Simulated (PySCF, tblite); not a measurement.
**C₅H₁₀N₂OSi: geometry, infrared bands and NMR shifts**

What infrared bands and NMR shifts should C₅H₁₀N₂OSi (`N#C[C@@H]1CCN[SiH2]OC1`) show?

The runs use tblite 0.8.0 and PySCF 2.14.0, with density-fitted response routines of our own; the level of theory stands in each step. All values are computed, except where a source is named. Atoms count from 0, in the outputs and in this text.

## 1. Starting geometry

19 atoms, charge 0, multiplicity 1; geometry from: force field or distance geometry start.

Bonds of the start (Å): N0–C1 1.17, C1–C2 1.47, C2–C3 1.53, C3–C4 1.53, C4–N5 1.46, N5–Si6 1.70, Si6–O7 1.65, O7–C8 1.42, C8–C2 1.54, C2–H9 1.09, C3–H10 1.10, C3–H11 1.11, C4–H12 1.09, C4–H13 1.09, N5–H14 1.01, Si6–H15 1.47, Si6–H16 1.48, C8–H17 1.10, C8–H18 1.10.

## 2. Geometry optimisation with GFN2-xTB

Job settings and geometry (Å):

```
{"job": {"kind": "relax", "xc": "GFN2-xTB", "basis": "xTB"}, "charge": 0, "multiplicity": 1}
N      2.703200    -1.126000    -1.651700
C      2.125100    -0.426300    -0.919500
C      1.454600     0.431800     0.071700
C      0.789200    -0.395200     1.169700
C     -0.409800    -1.271800     0.785300
N     -1.617900    -0.484300     0.537700
Si    -1.940300     0.413900    -0.866500
O     -0.451100     0.814100    -1.464400
C      0.518700     1.428500    -0.635900
H      2.219900     1.033800     0.565000
H      0.483400     0.267100     1.991500
H      1.547700    -1.069400     1.613000
H     -0.178000    -1.920800    -0.061800
H     -0.613900    -1.939600     1.620000
H     -2.427000    -1.071400     0.695900
H     -2.675100    -0.470800    -1.778400
H     -2.704600     1.616800    -0.477000
H      0.050000     2.108000     0.090800
H      1.115900     2.070800    -1.292800
```

Launch:

```bash
$ OMP_NUM_THREADS=1 python probes_run.py task.json out
```

This one command runs all jobs of the session in turn.

The program printed:

```text
step      E/eV     max force
  0    -747.48188    2.928
  1    -747.39952    8.217
  2    -747.58696    0.741
  3    -747.61304    0.576
  4    -747.66532    0.833
  5    -747.70388    0.753
  6    -747.72555    0.437
  7    -747.74799    0.332
  8    -747.77359    0.569
  9    -747.79891    0.621
 10    -747.81611    0.377
 11    -747.82670    0.237
 12    -747.83421    0.221
 13    -747.84064    0.263
 14    -747.84624    0.211
 15    -747.85096    0.149
 16    -747.85507    0.135
 17    -747.85891    0.181
 18    -747.86241    0.148
 19    -747.86543    0.126
 20    -747.86819    0.102
 21    -747.87096    0.120
 22    -747.87379    0.125
 23    -747.87639    0.121
 24    -747.87838    0.116
 25    -747.87999    0.110
 26    -747.88149    0.082
 27    -747.88291    0.093
 28    -747.88415    0.090
 29    -747.88524    0.070
 30    -747.88622    0.069
 31    -747.88737    0.070
 32    -747.88838    0.059
 33    -747.88912    0.051
 34    -747.88964    0.050
 35    -747.89005    0.041
 36    -747.89033    0.033
 37    -747.89054    0.033
 38    -747.89077    0.034
 39    -747.89107    0.048
 40    -747.89139    0.051
 41    -747.89164    0.044
 42    -747.89182    0.038
 43    -747.89201    0.042
 44    -747.89225    0.050
 45    -747.89252    0.041
 46    -747.89275    0.032
 47    -747.89291    0.027
 48    -747.89302    0.023
 49    -747.89310    0.023
 50    -747.89317    0.022
 51    -747.89324    0.020
 52    -747.89331    0.020
 53    -747.89340    0.023
 54    -747.89350    0.028
 55    -747.89364    0.033
 56    -747.89380    0.038
 57    -747.89399    0.038
 58    -747.89418    0.034
 59    -747.89437    0.031
 60    -747.89455    0.030
 61    -747.89472    0.038
 62    -747.89486    0.041
 63    -747.89499    0.038
 64    -747.89512    0.032
 65    -747.89527    0.034
 66    -747.89541    0.030
 67    -747.89551    0.019
 68    -747.89557    0.018
 69    -747.89561    0.018
 70    -747.89565    0.016
 71    -747.89569    0.017
 72    -747.89571    0.014
 73    -747.89572    0.010
 74    -747.89574    0.010
 75    -747.89575    0.012
 76    -747.89576    0.009
```

Relaxation path: (not every step is listed) (the energy doesn't fall at every step)

```tsv
step	energy from step 0 (eV)	largest force (eV/Å)
0	0.0000	2.9281
1	0.0824	8.2173
2	-0.1051	0.7412
3	-0.1312	0.5762
4	-0.1834	0.8328
5	-0.2220	0.7533
6	-0.2437	0.4367
7	-0.2661	0.3323
8	-0.2917	0.5694
14	-0.3644	0.2110
20	-0.3863	0.1021
26	-0.3996	0.0816
32	-0.4065	0.0589
38	-0.4089	0.0337
44	-0.4104	0.0496
50	-0.4113	0.0217
56	-0.4119	0.0375
62	-0.4130	0.0405
68	-0.4137	0.0177
71	-0.4138	0.0170
72	-0.4138	0.0137
73	-0.4138	0.0105
74	-0.4139	0.0102
75	-0.4139	0.0118
76	-0.4139	0.0092
```

Close pairs (by a distance rule), those that changed most:

```tsv
bond	before (Å)	after (Å)	change (Å)
Si6–O7	1.654	1.623	-0.031
O7–C8	1.416	1.387	-0.029
C1–C2	1.473	1.445	-0.028
N5–Si6	1.698	1.722	+0.024
N0–C1	1.166	1.143	-0.023
C3–H11	1.107	1.093	-0.014
Si6–H16	1.477	1.465	-0.013
C4–N5	1.463	1.451	-0.012
```

The final coordinates are the input of the step that follows.

## 3. Infrared spectrum with GFN2-xTB

Job settings and geometry (Å):

```
{"job": {"kind": "ir", "xc": "GFN2-xTB", "basis": "xTB"}, "charge": 0, "multiplicity": 1}
N      2.319819    -1.247764    -1.701590
C      1.923895    -0.505957    -0.927567
C      1.430090     0.422584     0.063155
C      0.742971    -0.340149     1.209452
C     -0.367212    -1.306447     0.773211
N     -1.615060    -0.605617     0.532573
Si    -1.898414     0.347533    -0.873377
O     -0.477816     0.945730    -1.380805
C      0.546445     1.488363    -0.618931
H      2.299516     0.950388     0.478603
H      0.320916     0.385880     1.907929
H      1.510373    -0.916276     1.733118
H     -0.031754    -1.858245    -0.113280
H     -0.521387    -2.030503     1.577196
H     -2.401271    -1.032379     0.991917
H     -2.290471    -0.305916    -2.115075
H     -2.821091     1.383211    -0.402717
H      0.148828     2.153575     0.157546
H      1.171818     2.081240    -1.298817
```

The program printed:

```text
mode    cm-1     km/mol
  1      56.9      3.01
  2      87.2      3.94
  3     145.6      2.73
  4     173.6      3.04
  5     228.2      5.65
  6     275.7      3.55
  7     282.1     13.03
  8     324.2      2.99
  9     359.8     61.81
 10     413.7     12.03
 11     483.5     23.08
 12     559.7     99.30
 13     563.9     15.79
 14     594.7     54.66
 15     676.3      3.27
 16     722.1     25.56
 17     732.5     67.64
 18     801.4    236.93
 19     822.5    112.73
 20     825.6    156.58
 21     912.4      4.83
 22     929.0     26.98
 23     991.5     33.05
 24    1009.5      4.79
 25    1070.4      6.19
 26    1114.1     51.80
 27    1139.5    108.89
 28    1158.5     61.37
 29    1193.4     45.33
 30    1228.8     12.01
 31    1234.1     28.50
 32    1271.5      8.19
 33    1298.1      5.68
 34    1322.6     90.05
 35    1334.3      2.83
 36    1348.8      4.27
 37    1365.4     10.60
 38    1458.7      2.49
 39    1477.2      0.07
 40    1481.6      1.19
 41    2232.0    373.87
 42    2311.2    239.66
 43    2410.7    173.96
 44    2894.3     44.30
 45    2897.8     15.84
 46    2908.0     32.55
 47    2917.0     61.06
 48    2959.7     18.34
 49    2970.7     68.59
 50    2981.8     36.32
 51    3490.9      2.93
```

The strongest bands and the atoms that carry them (share of the mass-weighted mode):

```tsv
cm⁻¹	km/mol	atoms
560	99.3	H15 50 %, H16 24 %, Si6 12 %
801	236.9	H16 50 %, H15 43 %
822	112.7	Si6 18 %, C2 16 %, O7 10 %
826	156.6	Si6 20 %, C2 16 %, N5 13 %
1140	108.9	H10 20 %, C8 16 %, O7 15 %, H9 12 %
2232	373.9	H16 94 %
2311	239.7	H15 94 %
2411	174.0	C1 60 %, N0 39 %
```

## 4. Chemical shifts: PBE0/pcSseg-1

Same as in step 3 but for these lines:

```diff
@@ -1,2 +1,2 @@
-{"job": {"kind": "ir", "xc": "GFN2-xTB", "basis": "xTB"}, "charge": 0, "multiplicity": 1}
+{"job": {"kind": "nmr", "xc": "PBE0", "basis": "pcSseg-1"}, "charge": 0, "multiplicity": 1}
 N      2.319819    -1.247764    -1.701590
```

With the program's defaults for keys left out, this is: GIAO PBE0/pcSseg-1 NMR shielding, non-relativistic, gas phase.

The program printed:

```text
coarse grid: 16464 points
cycle   1  E = -669.9940402161  dE =  1.349e+00  |g| = 8.002e-01  |ddm| = 4.008e+00
cycle   2  E = -669.7559736330  dE =  2.381e-01  |g| = 1.357e+00  |ddm| = 1.877e+00
cycle   3  E = -670.1121122571  dE = -3.561e-01  |g| = 2.134e-01  |ddm| = 1.279e+00
cycle   4  E = -670.1199270343  dE = -7.815e-03  |g| = 9.940e-02  |ddm| = 2.021e-01
cycle   5  E = -670.1218866901  dE = -1.960e-03  |g| = 1.964e-02  |ddm| = 8.319e-02
cycle   6  E = -670.1219573769  dE = -7.069e-05  |g| = 6.592e-03  |ddm| = 2.089e-02
cycle   7  E = -670.1219658973  dE = -8.520e-06  |g| = 1.510e-03  |ddm| = 6.932e-03
final grid: 154880 points
cycle   8  E = -670.1830416652  dE = -3.440e-05  |g| = 1.220e-02  |ddm| = 3.214e-02
cycle   9  E = -670.1830091656  dE =  3.250e-05  |g| = 1.799e-02  |ddm| = 2.342e-02
cycle  10  E = -670.1830707901  dE = -6.162e-05  |g| = 1.311e-03  |ddm| = 1.429e-02
cycle  11  E = -670.1830711602  dE = -3.701e-07  |g| = 2.706e-04  |ddm| = 1.388e-03
cycle  12  E = -670.1830711743  dE = -1.410e-08  |g| = 1.039e-04  |ddm| = 3.359e-04
cycle  13  E = -670.1830711756  dE = -1.281e-09  |g| = 7.145e-05  |ddm| = 1.274e-04
cycle  14  E = -670.1830711767  dE = -1.044e-09  |g| = 1.480e-05  |ddm| = 5.314e-05
cycle  15  E = -670.1830711767  dE = -4.661e-11  |g| = 3.374e-06  |ddm| = 1.488e-05
converged SCF energy = -670.1830711767

GIAO shielding tensors (ppm)
atom      isotropic    diamagn.    paramagn.     s11        s22        s33       span
  0 N      -37.333     340.493    -377.825   -208.785   -200.888    297.675    506.460
  1 C       62.433     260.674    -198.242    -55.578    -48.317    291.192    346.770
  2 C      151.164     250.182     -99.017    143.978    150.765    158.750     14.771
  3 C      144.656     246.739    -102.083    131.409    150.039    152.519     21.109
  4 C      144.752     244.896    -100.144    121.377    147.430    165.449     44.072
  5 N      226.654     322.991     -96.338    180.119    232.213    267.629     87.510
  6 Si     373.857     880.351    -506.494    350.595    354.673    416.303     65.707
  7 O      300.427     396.051     -95.624    266.038    280.855    354.388     88.350
  8 C      116.808     241.176    -124.369     89.639    115.032    145.753     56.113
  9 H       29.012      29.146      -0.134     25.071     26.510     35.455     10.383
 10 H       30.127      31.004      -0.878     26.622     28.135     35.623      9.001
 11 H       29.552      30.353      -0.801     24.372     28.399     35.884     11.512
 12 H       28.003      31.285      -3.282     24.122     27.169     32.719      8.597
 13 H       28.700      29.982      -1.282     22.478     28.471     35.151     12.673
 14 H       30.897      31.736      -0.839     22.379     27.849     42.462     20.083
 15 H       26.640      29.436      -2.796     22.815     24.430     32.675      9.861
 16 H       26.707      28.939      -2.232     22.765     24.296     33.060     10.294
 17 H       27.725      29.640      -1.915     23.702     26.561     32.912      9.211
 18 H       27.144      27.886      -0.742     21.885     26.612     32.934     11.049
```

Run time: 2.1 min. Hardware: 1 thread of Intel Xeon at 2.50GHz, shared host; peak memory 0.86 GiB.

The references, computed at this level on geometries of the same kind, shield at (ppm): ¹H TMS 31.72, ¹³C TMS 186.9, ²⁹Si TMS 349.2, ¹⁵N NH3 267.7, ¹⁷O H2O 336.1. Their shielding less the atom's gives the shift. The references are single molecules in the gas phase, so shifts against H2O, NH3 or PH3 are not on the usual liquid scales.

```tsv
atoms	environment	σ (ppm)	δ (ppm)	δ scaled to CDCl3
C1	nitrile carbon	62.4	124.5	119.6
C8	sp3 CH2 bonded to O	116.8	70.1	66.5
C3	sp3 CH2 in a ring	144.7	42.3	39.3
C4	sp3 CH2 bonded to N	144.8	42.2	39.2
C2	sp3 CH α to a nitrile	151.2	35.8	33.0
H15	hydrogen on a silicon bonded to N, O, in a 7-membered ring	26.64	5.08	–
H16	hydrogen on a silicon bonded to N, O, in a 7-membered ring	26.71	5.01	–
H18	hydrogen on an sp3 CH2 bonded to O	27.14	4.57	4.42
H17	hydrogen on an sp3 CH2 bonded to O	27.73	3.99	3.87
H12	hydrogen on an sp3 CH2 bonded to N	28.00	3.71	3.61
H13	hydrogen on an sp3 CH2 bonded to N	28.70	3.02	2.95
H9	hydrogen on an sp3 CH α to a nitrile	29.01	2.71	2.66
H11	hydrogen on an sp3 CH2 in a ring	29.55	2.17	2.15
H10	hydrogen on an sp3 CH2 in a ring	30.13	1.59	1.60
H14	hydrogen on a nitrogen bonded to C, Si, in a 7-membered ring	30.90	0.82	–
N0	nitrile nitrogen	-37.3	305.1	–
N5	nitrogen bonded to C, Si, H, in a 7-membered ring	226.7	41.1	–
Si6	silicon bonded to N, O, 2 H, in a 7-membered ring	373.9	-24.7	–
O7	oxygen bonded to C, Si, in a 7-membered ring	300.4	35.7	–
```

The scaled column applies a straight-line fit of computed shieldings to shifts measured in CDCl3 (root-mean-square error 0.16 ppm for H, 1.9 ppm for C).

Charges from the same density, by scheme (e):

```tsv
atoms	Mulliken	IAO	Hirshfeld	ESP fit
N0	-0.24	-0.25	-0.23	-0.48
C1	0.15	0.14	0.08	0.40
C2	-0.37	-0.16	-0.01	-0.09
C3	-0.16	-0.26	-0.07	-0.15
C4	-0.02	-0.15	-0.02	-0.07
N5	-0.68	-0.71	-0.25	-0.66
Si6	0.93	1.11	0.42	0.67
O7	-0.63	-0.63	-0.22	-0.37
C8	0.19	-0.04	0.02	-0.01
```

Mayer bond orders: N0–C1 3.05, C1–C2 0.97, C2–C3 1.02, C3–C4 1.02, C4–N5 0.96, N5–Si6 0.99, Si6–O7 0.96, O7–C8 0.91, C8–C2 0.98.

Ring of atoms C2, C3, C4, N5, Si6, O7, C8: NICS(0) -2.5, NICS(1) -1.6, NICS(1)zz 2.1 ppm.

## 5. What came out

```
                                 quantity                                                           value
strongest single infrared mode (GFN2-xTB)                                           2232 cm⁻¹, 374 km/mol
             zero-point energy (GFN2-xTB)                                                   92.1 kcal/mol
   ¹³C shifts against TMS (PBE0/pcSseg-1)                               124.5, 70.1, 42.3, 42.2, 35.8 ppm
    ¹H shifts against TMS (PBE0/pcSseg-1)  5.08, 5.01, 4.57, 3.99, 3.71, 3.02, 2.71, 2.17, 1.59, 0.82 ppm
   ¹⁵N shifts against NH3 (PBE0/pcSseg-1)                                                 305.1, 41.1 ppm
  ²⁹Si shifts against TMS (PBE0/pcSseg-1)                                                       -24.7 ppm
   ¹⁷O shifts against H2O (PBE0/pcSseg-1)                                                        35.7 ppm
```

Over 76 steps the energy fell by 0.414 eV; of the bonded pairs, Si6–O7 changed most, 1.654 to 1.623 Å. No mode is imaginary among the 51: a minimum at this level. The strongest single mode, at 2232 cm⁻¹, moves mainly H16. Unscaled tight-binding wavenumbers are off by several per cent, some by more. Its intensities can rank the bands wrongly. C1 (nitrile carbon) lies farthest downfield among carbon, at 124.5 ppm; typical of a nitrile. At PBE0/pcSseg-1: Shielding is most anisotropic at N0 (span 506 ppm, paramagnetic term -378 ppm).
